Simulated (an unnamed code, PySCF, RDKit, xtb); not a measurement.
# CH5O3Y: ranking a sample of isomers, part 2 of 2

A sample of isomers of CH5O3Y is drawn. Aim: find which of them has the lowest free energy at 298.15 K, then its properties. The sample is small against all isomers, and the most stable one of this formula need not be in it. One structure proposed beforehand is put among the starts (marked given), to see whether the search confirms or beats it.

xtb, the unnamed code and PySCF; isolated molecules.

## 10. Last filter: a higher level

Each finalist gets a single point at CCSD(T)/def2-SVP + MP2/def2-TZVPP - MP2/def2-SVP.

c351ar, CCSD(T)/def2-SVP:

input.yaml

```yaml
crystal:
  periodic: [false, false, false]
  atoms:
    - symbol: C
      position_ang: [-1.030561, 1.931181, 0.258006]
    - symbol: O
      position_ang: [-0.393828, 0.719998, 0.102132]
    - symbol: O
      position_ang: [-0.424282, -2.785706, 0.221105]
    - symbol: O
      position_ang: [2.507008, -1.065817, -0.734189]
    - symbol: Y
      position_ang: [0.569144, -1.055079, -0.138219]
    - symbol: H
      position_ang: [-0.388735, 2.783755, -0.041629]
    - symbol: H
      position_ang: [-1.330570, 2.109419, 1.309772]
    - symbol: H
      position_ang: [-1.955138, 1.995328, -0.349538]
    - symbol: H
      position_ang: [-0.890136, -3.602528, 0.389988]
    - symbol: H
      position_ang: [3.420198, -1.081651, -1.014528]
basis:
  gaussian:
    orbitals: def2-SVP
correlation:
  method: ccsd_t
  frozen_orbitals: {"Y": 0, H: 0, O: 1, C: 1}
```

Started as:

```
$ dft run input.yaml --threads 2 --pin off --max-ram 5220MiB --events-out events.jsonl --progress --plain --runs-dir runs
```

What it wrote, cut to the lines that bear on the results:

```text
Warning: RAYON_NUM_THREADS=2 ignored (pool sized by the plan → 2); use --threads N
Functional definition: HF
  name "HF"
[...]
1109 factors; integrals over basis functions are off by at most 1.2e-3 eV
[...]
mean field -8251.33349100 eV, -303.2309128394 hartree, gradient 1.5e-6 eV, S^2 0.000000; 0 other end points of the search recorded, 0 dependent functions left out
4 core orbitals not correlated: weight in the atoms' cores, before any rotation towards them, 1.000 or more for the frozen orbitals, at most 0.000 for the correlated occupied ones
reference -8251.33349100 eV, -303.2309128394 hartree; 19, 19 occupied and 89, 89 virtual orbitals, 1109 factors
second order -24.31928411 eV of doubles, -0.00000000 eV of singles
cycle   1  -24.32562953 eV  change   -6.3e-3 eV  update   1.4e-1
[...]
cycle   9  -25.09434008 eV  change   -1.4e-5 eV  update   3.2e-5
perturbative correction -0.61807826 eV, -0.0227139570 hartree
Total energy: -8277.04590933 eV, -304.1758267848 hartree
```

Wall time 22 s (2 threads of Arm Neoverse V2, shared host); peak memory 0.68 GiB.

## 11. c351ar at MP2/def2-TZVPP

input.yaml

```yaml
crystal:
  periodic: [false, false, false]
  atoms:
    - {symbol: C, position_ang: [-1.030561, 1.931181, 0.258006]}
    - {symbol: O, position_ang: [-0.393828, 0.719998, 0.102132]}
    - {symbol: O, position_ang: [-0.424282, -2.785706, 0.221105]}
    - {symbol: O, position_ang: [2.507008, -1.065817, -0.734189]}
    - {symbol: "Y", position_ang: [0.569144, -1.055079, -0.138219]}
    - {symbol: H, position_ang: [-0.388735, 2.783755, -0.041629]}
    - {symbol: H, position_ang: [-1.330570, 2.109419, 1.309772]}
    - {symbol: H, position_ang: [-1.955138, 1.995328, -0.349538]}
    - {symbol: H, position_ang: [-0.890136, -3.602528, 0.389988]}
    - {symbol: H, position_ang: [3.420198, -1.081651, -1.014528]}
basis:
  gaussian: {orbitals: def2-TZVPP}
correlation: {method: mp2, frozen_orbitals: {"Y": 0, H: 0, O: 1, C: 1}}
```

Started as:

```
$ dft run input.yaml --threads 2 --pin off --max-ram 5220MiB --events-out events.jsonl --progress --plain --runs-dir runs
```

What it wrote:

```text
Warning: RAYON_NUM_THREADS=2 ignored (pool sized by the plan → 2); use --threads N
[... 2 set-up lines as earlier in the session ...]
  exchange = exact_x
  correlation = 0
1567 factors; integrals over basis functions are off by at most 9.8e-4 eV
mean field evaluation 1: about -8251.2036 eV, gradient 7.2e1 eV
mean field evaluation 2: about -8251.3648 eV, gradient 7.2e1 eV
mean field evaluation 4: about -8260.3323 eV, gradient 3.0e0 eV
mean field evaluation 8: about -8260.4029 eV, gradient 2.3e-1 eV
mean field -8260.40305224 eV, -303.5642130675 hartree, gradient 2.8e-6 eV, S^2 0.000000; 0 other end points of the search recorded, 0 dependent functions left out
4 core orbitals not correlated: weight in the atoms' cores, before any rotation towards them, 1.000 or more for the frozen orbitals, at most 0.000 for the correlated occupied ones
reference -8260.40305224 eV, -303.5642130675 hartree; 19, 19 occupied and 227, 227 virtual orbitals, 1567 factors
second order -31.73820303 eV of doubles, -0.00000000 eV of singles
Total energy: -8292.14125527 eV, -304.7305705158 hartree
```

Run time: 5.7 s. Hardware: 2 threads of Arm Neoverse V2, shared host; peak memory 0.57 GiB.

## 12. c351art at CCSD(T)/def2-SVP

input.yaml

```yaml
crystal:
  periodic: [false, false, false]
  atoms:
    - {symbol: C, position_ang: [-0.890113, 1.638744, 0.119516]}
    - {symbol: O, position_ang: [-0.940544, 0.381783, 0.508891]}
    - {symbol: O, position_ang: [-0.390370, -3.160714, 0.303539]}
    - {symbol: O, position_ang: [1.558215, 0.315990, -0.558685]}
    - {symbol: Y, position_ang: [0.306777, -1.309857, 0.602188]}
    - {symbol: H, position_ang: [0.968304, 1.117350, -0.538237]}
    - {symbol: H, position_ang: [-0.704334, 2.414512, 0.880095]}
    - {symbol: H, position_ang: [-1.477251, 1.931844, -0.766106]}
    - {symbol: H, position_ang: [-0.820362, -3.988744, 0.095761]}
    - {symbol: H, position_ang: [2.472779, 0.607992, -0.644061]}
basis:
  gaussian: {orbitals: def2-SVP}
magnetization: {spin_polarized: true, initial_magnetization: 2}
correlation: {method: ccsd_t, frozen_orbitals: {"Y": 0, H: 0, O: 1, C: 1}}
scf: {omitted_lower_state_checks: [cluster_reference]}
```

Started as:

```
$ dft run input.yaml --threads 2 --pin off --max-ram 5220MiB --events-out events.jsonl --progress --plain --runs-dir runs
```

What it wrote, cut to the lines that bear on the results:

```text
Warning: RAYON_NUM_THREADS=2 ignored (pool sized by the plan → 2); use --threads N
[... 2 set-up lines as earlier in the session ...]
[...]
1108 factors; integrals over basis functions are off by at most 1.5e-3 eV
[...]
mean field -8248.33165000 eV, -303.1205972175 hartree, gradient 2.6e-6 eV, S^2 2.010511; 2 other end points of the search recorded, 0 dependent functions left out
4 core orbitals not correlated: weight in the atoms' cores, before any rotation towards them, 1.000 or more for the frozen orbitals, at most 0.000 for the correlated occupied ones
reference -8248.33165000 eV, -303.1205972175 hartree; 20, 18 occupied and 88, 90 virtual orbitals, 1108 factors
second order -23.67802535 eV of doubles, -0.00000000 eV of singles
cycle   1  -23.79152227 eV  change   -1.1e-1 eV  update   1.4e-1
[...]
cycle  13  -24.56618956 eV  change    1.3e-5 eV  update   4.0e-5
perturbative correction -0.62258596 eV, -0.0228796121 hartree
Total energy: -8273.52042553 eV, -304.0462676445 hartree
Checks for a lower state left out: cluster_reference
```

Run time: 1.8 min. Hardware: 2 threads of Arm Neoverse V2, shared host; peak memory 1.6 GiB.

## 13. Free energies and the winner

Energies in kcal/mol from c351ar; G adds the thermal terms to the CCSD(T)/def2-SVP + MP2/def2-TZVPP - MP2/def2-SVP energy.

| label | SMILES | spin | PBE0-D4/def2-SVP | HF/def2-SVP | MP2/def2-SVP | CCSD(T)/def2-SVP + MP2/def2-TZVPP - MP2/def2-SVP | G | share at equilibrium | T1 |
| --- | --- | --- | --- | --- | --- | --- | --- | --- | --- |
| c351ar | [CH3][O][Y]([OH])[OH] ‡ | singlet | 0.0 | 0.0 | 0.0 | 0.0 | 0.0 | 100.0 % | 0.016 |
| c351art | [CH2][O][Y]([OH])[OH2] ‡ | triplet | 77.4 | 69.2 | 84.0 | 82.8 | 80.5 | < 0.1 % | 0.021 |

‡ marks the bonded skeleton alone, with all bonds drawn single: no Lewis structure was assigned that passes a check against the bond lengths.

Lowest found: c351ar, `[CH3][O][Y]([OH])[OH]` ‡, a singlet. Bond lengths: C1–O2 1.377 Å, O2–Y5 2.034 Å, O3–Y5 2.028 Å, O4–Y5 2.027 Å, C1–H6 1.108 Å, C1–H7 1.108 Å, C1–H8 1.108 Å, O3–H9 0.955 Å, O4–H10 0.955 Å. Some angles: C1–O2–Y5 179.2°, O2–Y5–O3 119.5°, O2–Y5–O4 119.5°, O3–Y5–O4 121.1°, O2–C1–H6 112.2°, O2–C1–H7 112.0°, O2–C1–H8 112.0°, Y5–O3–H9 179.8°, Y5–O4–H10 179.4°, H6–C1–H7 106.8°.

```xyz
10

C    -1.0306    1.9312    0.2580
O    -0.3938    0.7200    0.1021
O    -0.4243   -2.7857    0.2211
O     2.5070   -1.0658   -0.7342
Y     0.5691   -1.0551   -0.1382
H    -0.3887    2.7838   -0.0416
H    -1.3306    2.1094    1.3098
H    -1.9551    1.9953   -0.3495
H    -0.8901   -3.6025    0.3900
H     3.4202   -1.0817   -1.0145
```

‡ marks the bonded skeleton alone, with all bonds drawn single: no Lewis structure was assigned that passes a check against the bond lengths.

## 14. Density, orbitals and dipole (PBE0/def2-TZVPD)

input.yaml

```yaml
crystal:
  periodic: [false, false, false]
  atoms:
    - symbol: C
      position_ang: [-1.030561, 1.931181, 0.258006]
    - symbol: O
      position_ang: [-0.393828, 0.719998, 0.102132]
    - symbol: O
      position_ang: [-0.424282, -2.785706, 0.221105]
    - symbol: O
      position_ang: [2.507008, -1.065817, -0.734189]
    - symbol: "Y"
      position_ang: [0.569144, -1.055079, -0.138219]
    - symbol: H
      position_ang: [-0.388735, 2.783755, -0.041629]
    - symbol: H
      position_ang: [-1.330570, 2.109419, 1.309772]
    - symbol: H
      position_ang: [-1.955138, 1.995328, -0.349538]
    - symbol: H
      position_ang: [-0.890136, -3.602528, 0.389988]
    - symbol: H
      position_ang: [3.420198, -1.081651, -1.014528]
basis:
  gaussian: {orbitals: def2-TZVPD}
hamiltonian: {xc: {name: PBE0}}
output: {forces: true, orbitals: {seedname: orbitals}}
```

Started as:

```
$ dft run input.yaml --threads 2 --pin off --max-ram 5220MiB --events-out events.jsonl --progress --plain --runs-dir runs
```

What it wrote, cut to the lines that bear on the results:

```text
Warning: RAYON_NUM_THREADS=2 ignored (pool sized by the plan → 2); use --threads N
[... 2 set-up lines as earlier in the session ...]
[...]
1363 factors; their error is unknown
[...]
mean field -8302.39857081 eV, -305.1075199093 hartree, gradient 3.8e-5 eV, S^2 0.000000; 0 other end points of the search recorded, 0 dependent functions left out
[...]
reference -8302.39862183 eV, -305.1075217844 hartree; 23, 23 occupied and 219, 219 virtual orbitals, 1363 factors
Total energy: -8302.39862183 eV, -305.1075217844 hartree
Atom 0 at    -1.030561     1.931181     0.258006 Å, force    -0.266625     0.497813     0.066465 eV/Å
Atom 1 at    -0.393828     0.719998     0.102132 Å, force     0.091746    -0.168243    -0.023001 eV/Å
Atom 2 at    -0.424282    -2.785706     0.221105 Å, force    -0.097413    -0.189545     0.035917 eV/Å
Atom 3 at     2.507008    -1.065817    -0.734189 Å, force     0.206248    -0.011620    -0.063122 eV/Å
Atom 4 at     0.569144    -1.055079    -0.138219 Å, force    -0.076522     0.139154     0.019442 eV/Å
Atom 5 at    -0.388735     2.783755    -0.041629 Å, force    -0.123778    -0.249919     0.063471 eV/Å
Atom 6 at    -1.330570     2.109419     1.309772 Å, force     0.097296    -0.090273    -0.251156 eV/Å
Atom 7 at    -1.955138     1.995328    -0.349538 Å, force     0.242496    -0.063790     0.133837 eV/Å
Atom 8 at    -0.890136    -3.602528     0.389988 Å, force     0.076949     0.134298    -0.027971 eV/Å
Atom 9 at     3.420198    -1.081651    -1.014528 Å, force    -0.150397     0.002126     0.046118 eV/Å
Dipole moment:     0.042436    -0.077473    -0.009992 e Å
```

Run time: 8.7 s. Hardware: 2 threads of Arm Neoverse V2, shared host; peak memory 0.65 GiB.

## 15. Electronic excitations (TD-CAM-B3LYP/def2-SVPD)

An in-house driver calls PySCF's response routines at TD-CAM-B3LYP/def2-SVPD; it has no typed input.

What it wrote:

```text
coarse grid: 41088 points
cycle   1  E = -304.4652125174  dE = -5.026e+00  |g| = 1.471e+00  |ddm| = 6.840e+00
cycle   2  E = -304.3537319619  dE =  1.115e-01  |g| = 1.790e+00  |ddm| = 4.468e+00
cycle   3  E = -304.9664753022  dE = -6.127e-01  |g| = 3.044e-01  |ddm| = 1.451e+00
cycle   4  E = -304.9852558592  dE = -1.878e-02  |g| = 5.724e-02  |ddm| = 4.117e-01
cycle   5  E = -304.9859893834  dE = -7.335e-04  |g| = 1.637e-02  |ddm| = 1.078e-01
cycle   6  E = -304.9860553712  dE = -6.599e-05  |g| = 2.992e-03  |ddm| = 2.515e-02
cycle   7  E = -304.9860580219  dE = -2.651e-06  |g| = 6.880e-04  |ddm| = 5.309e-03
final grid: 85736 points
cycle   8  E = -304.9861188047  dE = -1.300e-07  |g| = 8.958e-04  |ddm| = 3.454e-03
cycle   9  E = -304.9861186108  dE =  1.939e-07  |g| = 1.373e-03  |ddm| = 1.731e-03
cycle  10  E = -304.9861189584  dE = -3.477e-07  |g| = 4.097e-05  |ddm| = 9.621e-04
cycle  11  E = -304.9861189590  dE = -5.843e-10  |g| = 1.375e-05  |ddm| = 8.589e-05
converged SCF energy = -304.9861189590

Static polarisability (au): isotropic 62.147, principal 48.013 63.680 74.749

Singlet excitations
state   eV       nm        f      main configurations
  1   4.8826    253.9   0.00132   H->L 0.94
  2   5.0344    246.3   0.02194   H-1->L 0.95
  3   5.6584    219.1   0.00683   H-2->L 0.95
  4   5.8103    213.4   0.05355   H-3->L 0.95
  5   5.8511    211.9   0.01845   H-4->L 0.95
  6   5.9818    207.3   0.00000   H-5->L 0.95
  7   6.6949    185.2   0.00082   H->L+1 0.48, H->L+5 0.46
  8   7.0447    176.0   0.00708   H->L+4 0.78, H-1->L+1 0.09

Triplet excitations (Tamm-Dancoff, eV): 4.8461 4.9287 5.6026
```

The roots found:

| excited state | energy (eV) | strength |
| --- | --- | --- |
| 1 | 4.883 | 0.0013 |
| 2 | 5.034 | 0.0219 |
| 3 | 5.658 | 0.0068 |
| 4 | 5.810 | 0.0536 |
| 5 | 5.851 | 0.0185 |
| 6 | 5.982 | 0.0000 |
| 7 | 6.695 | 0.0008 |
| 8 | 7.045 | 0.0071 |

## 16. The cation at the same geometry (PBE0/def2-TZVPD)

input.yaml

```yaml
crystal:
  periodic: [false, false, false]
  atoms:
    - {symbol: C, position_ang: [-1.030561, 1.931181, 0.258006]}
    - {symbol: O, position_ang: [-0.393828, 0.719998, 0.102132]}
    - {symbol: O, position_ang: [-0.424282, -2.785706, 0.221105]}
    - {symbol: O, position_ang: [2.507008, -1.065817, -0.734189]}
    - {symbol: Y, position_ang: [0.569144, -1.055079, -0.138219]}
    - {symbol: H, position_ang: [-0.388735, 2.783755, -0.041629]}
    - {symbol: H, position_ang: [-1.330570, 2.109419, 1.309772]}
    - {symbol: H, position_ang: [-1.955138, 1.995328, -0.349538]}
    - {symbol: H, position_ang: [-0.890136, -3.602528, 0.389988]}
    - {symbol: H, position_ang: [3.420198, -1.081651, -1.014528]}
basis:
  gaussian:
    orbitals: def2-TZVPD
total_charge: 1
magnetization:
  spin_polarized: true
  initial_magnetization: 1
hamiltonian:
  xc: {name: PBE0}
```

Started as:

```
$ dft run input.yaml --threads 2 --pin off --max-ram 5220MiB --events-out events.jsonl --progress --plain --runs-dir runs
```

What it wrote:

```text
Warning: RAYON_NUM_THREADS=2 ignored (pool sized by the plan → 2); use --threads N
[... 2 set-up lines as earlier in the session ...]
  parameter a = 0.25
  parameter kappa = 0.804
  parameter beta = 0.06672455060314922
  exchange = (1 - a)*pbe_x(kappa = kappa, mu = beta*pi^2/3) + a*exact_x
  correlation = pbe_c(beta = beta)
1363 factors; their error is unknown
mean field evaluation 1: about -8264.3240 eV, gradient 9.2e1 eV
mean field evaluation 2: about -8073.3911 eV, gradient 1.9e2 eV
mean field evaluation 4: about -8284.0317 eV, gradient 4.7e1 eV
mean field evaluation 8: about -8292.9025 eV, gradient 3.3e0 eV
mean field evaluation 16: about -8292.9920 eV, gradient 6.3e-2 eV
mean field evaluation 32: about -8293.1127 eV, gradient 1.7e-4 eV
mean field evaluation 64: about -8292.9929 eV, gradient 7.3e-2 eV
mean field -8293.11268777 eV, -304.7662700019 hartree, gradient 5.9e-6 eV, S^2 0.761199; 7 other end points of the search recorded, 0 dependent functions left out
reference -8293.11273716 eV, -304.7662718169 hartree; 23, 22 occupied and 219, 220 virtual orbitals, 1363 factors
Total energy: -8293.11273716 eV, -304.7662718169 hartree
```

Wall time 58 s (2 threads of Arm Neoverse V2, shared host); peak memory 1.1 GiB.

Difference from the parent: 9.29 eV.

## 17. The anion at the same geometry (PBE0/def2-TZVPD)

input.yaml, as its differences from that of step 16:

```diff
@@ -7,3 +7,3 @@
     - {symbol: O, position_ang: [2.507008, -1.065817, -0.734189]}
-    - {symbol: Y, position_ang: [0.569144, -1.055079, -0.138219]}
+    - {symbol: "Y", position_ang: [0.569144, -1.055079, -0.138219]}
     - {symbol: H, position_ang: [-0.388735, 2.783755, -0.041629]}
@@ -14,9 +14,6 @@
 basis:
-  gaussian:
-    orbitals: def2-TZVPD
-total_charge: 1
-magnetization:
-  spin_polarized: true
-  initial_magnetization: 1
-hamiltonian:
-  xc: {name: PBE0}
+  gaussian: {orbitals: def2-TZVPD}
+total_charge: -1
+magnetization: {spin_polarized: true, initial_magnetization: 1}
+hamiltonian: {xc: {name: PBE0}}
+scf: {lower_state_search: "off"}
```

Started as:

```
$ dft run input.yaml --threads 2 --pin off --max-ram 5220MiB --events-out events.jsonl --progress --plain --runs-dir runs
```

What it wrote, cut to the lines that bear on the results:

```text
Warning: RAYON_NUM_THREADS=2 ignored (pool sized by the plan → 2); use --threads N
[... 2 set-up lines as earlier in the session ...]
[...]
1363 factors; their error is unknown
[...]
mean field -8302.56126966 eV, -305.1134989818 hartree, gradient 3.0e-6 eV, S^2 0.751101; 0 other end points of the search recorded, 0 dependent functions left out
reference -8302.56131973 eV, -305.1135008218 hartree; 24, 23 occupied and 218, 219 virtual orbitals, 1363 factors
Total energy: -8302.56131973 eV, -305.1135008218 hartree
Checks for a lower state left out: stability, starts, cluster_reference, orbital_swaps, neighbouring_geometries, increment
```

It took 8.1 s on 2 threads of Arm Neoverse V2, shared host; peak memory 0.7 GiB.

Parent less the species with the added electron: 0.16 eV.

## 18. The triplet at the same geometry (PBE0/def2-TZVPD)

input.yaml, as its differences from that of step 17:

```diff
@@ -7,3 +7,3 @@
     - {symbol: O, position_ang: [2.507008, -1.065817, -0.734189]}
-    - {symbol: "Y", position_ang: [0.569144, -1.055079, -0.138219]}
+    - {symbol: Y, position_ang: [0.569144, -1.055079, -0.138219]}
     - {symbol: H, position_ang: [-0.388735, 2.783755, -0.041629]}
@@ -14,6 +14,8 @@
 basis:
-  gaussian: {orbitals: def2-TZVPD}
-total_charge: -1
-magnetization: {spin_polarized: true, initial_magnetization: 1}
-hamiltonian: {xc: {name: PBE0}}
-scf: {lower_state_search: "off"}
+  gaussian:
+    orbitals: def2-TZVPD
+magnetization:
+  spin_polarized: true
+  initial_magnetization: 2
+hamiltonian:
+  xc: {name: PBE0}
```

Started as:

```
$ dft run input.yaml --threads 2 --pin off --max-ram 5220MiB --events-out events.jsonl --progress --plain --runs-dir runs
```

What it wrote, cut to the lines that bear on the results:

```text
Warning: RAYON_NUM_THREADS=2 ignored (pool sized by the plan → 2); use --threads N
[... 7 set-up lines as earlier in the session ...]
1363 factors; their error is unknown
mean field evaluation 1: about -8281.6570 eV, gradient 6.7e1 eV
mean field evaluation 2: about -8135.6884 eV, gradient 1.6e2 eV
mean field evaluation 4: about -8296.0453 eV, gradient 2.1e1 eV
mean field evaluation 8: about -8297.6858 eV, gradient 9.5e-1 eV
mean field evaluation 16: about -8297.7203 eV, gradient 9.9e-3 eV
mean field evaluation 32: about -8297.7203 eV, gradient 2.1e-5 eV
mean field evaluation 64: about -8297.6589 eV, gradient 1.7e-1 eV
mean field -8297.72032137 eV, -304.9355974134 hartree, gradient 4.2e-6 eV, S^2 2.011197; 7 other end points of the search recorded, 0 dependent functions left out
reference -8297.72038801 eV, -304.9355998625 hartree; 24, 22 occupied and 218, 220 virtual orbitals, 1363 factors
Total energy: -8297.72038801 eV, -304.9355998625 hartree
```

It took 62 s on 2 threads of Arm Neoverse V2, shared host; peak memory 1.1 GiB.

It lies 4.68 eV above the singlet.

## 19. Results

What follows sums up all 2 parts.

| quantity | value |
| --- | --- |
| lowest structure found | [CH3][O][Y]([OH])[OH] ‡, singlet |
| next finalist | [CH2][O][Y]([OH])[OH2] ‡, triplet, 80.5 kcal/mol higher in G |
| share at equilibrium, among the finalists | 100.0 % |
| funnel | 9 starts, 4 minima at GFN2-xTB, 7 screening runs, 1 rescued, 3 relaxed, 2 ranked |
| dipole moment (PBE0/def2-TZVPD) | 0.43 D |
| HOMO energy (PBE0/def2-TZVPD) | -7.29 eV |
| LUMO energy (PBE0/def2-TZVPD) | -1.42 eV |
| HOMO–LUMO gap (PBE0/def2-TZVPD) | 5.87 eV |
| lowest excitation (TD-CAM-B3LYP/def2-SVPD) | 4.88 eV (f = 0.001) |
| strongest of the states computed, same level | 5.81 eV (f = 0.054) |
| lowest triplet excitation, same level, Tamm-Dancoff | 4.85 eV |
| vertical ionisation energy | 9.29 eV |
| vertical electron affinity | 0.16 eV |
| vertical triplet less singlet | +4.68 eV |

In words: The lowest structure found is `[CH3][O][Y]([OH])[OH]` ‡. Among the finalists first place is clear (80.5 kcal/mol); structures outside the list aren't covered. PBE0-D4/def2-SVP, HF/def2-SVP and MP2/def2-SVP already put its bonding pattern lowest among the structures in one piece. Spin-orbit coupling, which matters for elements this heavy, is left out. The structure proposed beforehand is the winner. The search is not exhaustive (a finite list of starts, one conformer a finalist), so a lower isomer can't be ruled out. Only 1 drawn pattern was tried, so whole families of isomers are missing, and the result ranks this sample alone. The lowest isomer need not be the one that is made and kept in a bottle, which depends on barriers.

‡ marks the bonded skeleton alone, with all bonds drawn single: no Lewis structure was assigned that passes a check against the bond lengths.
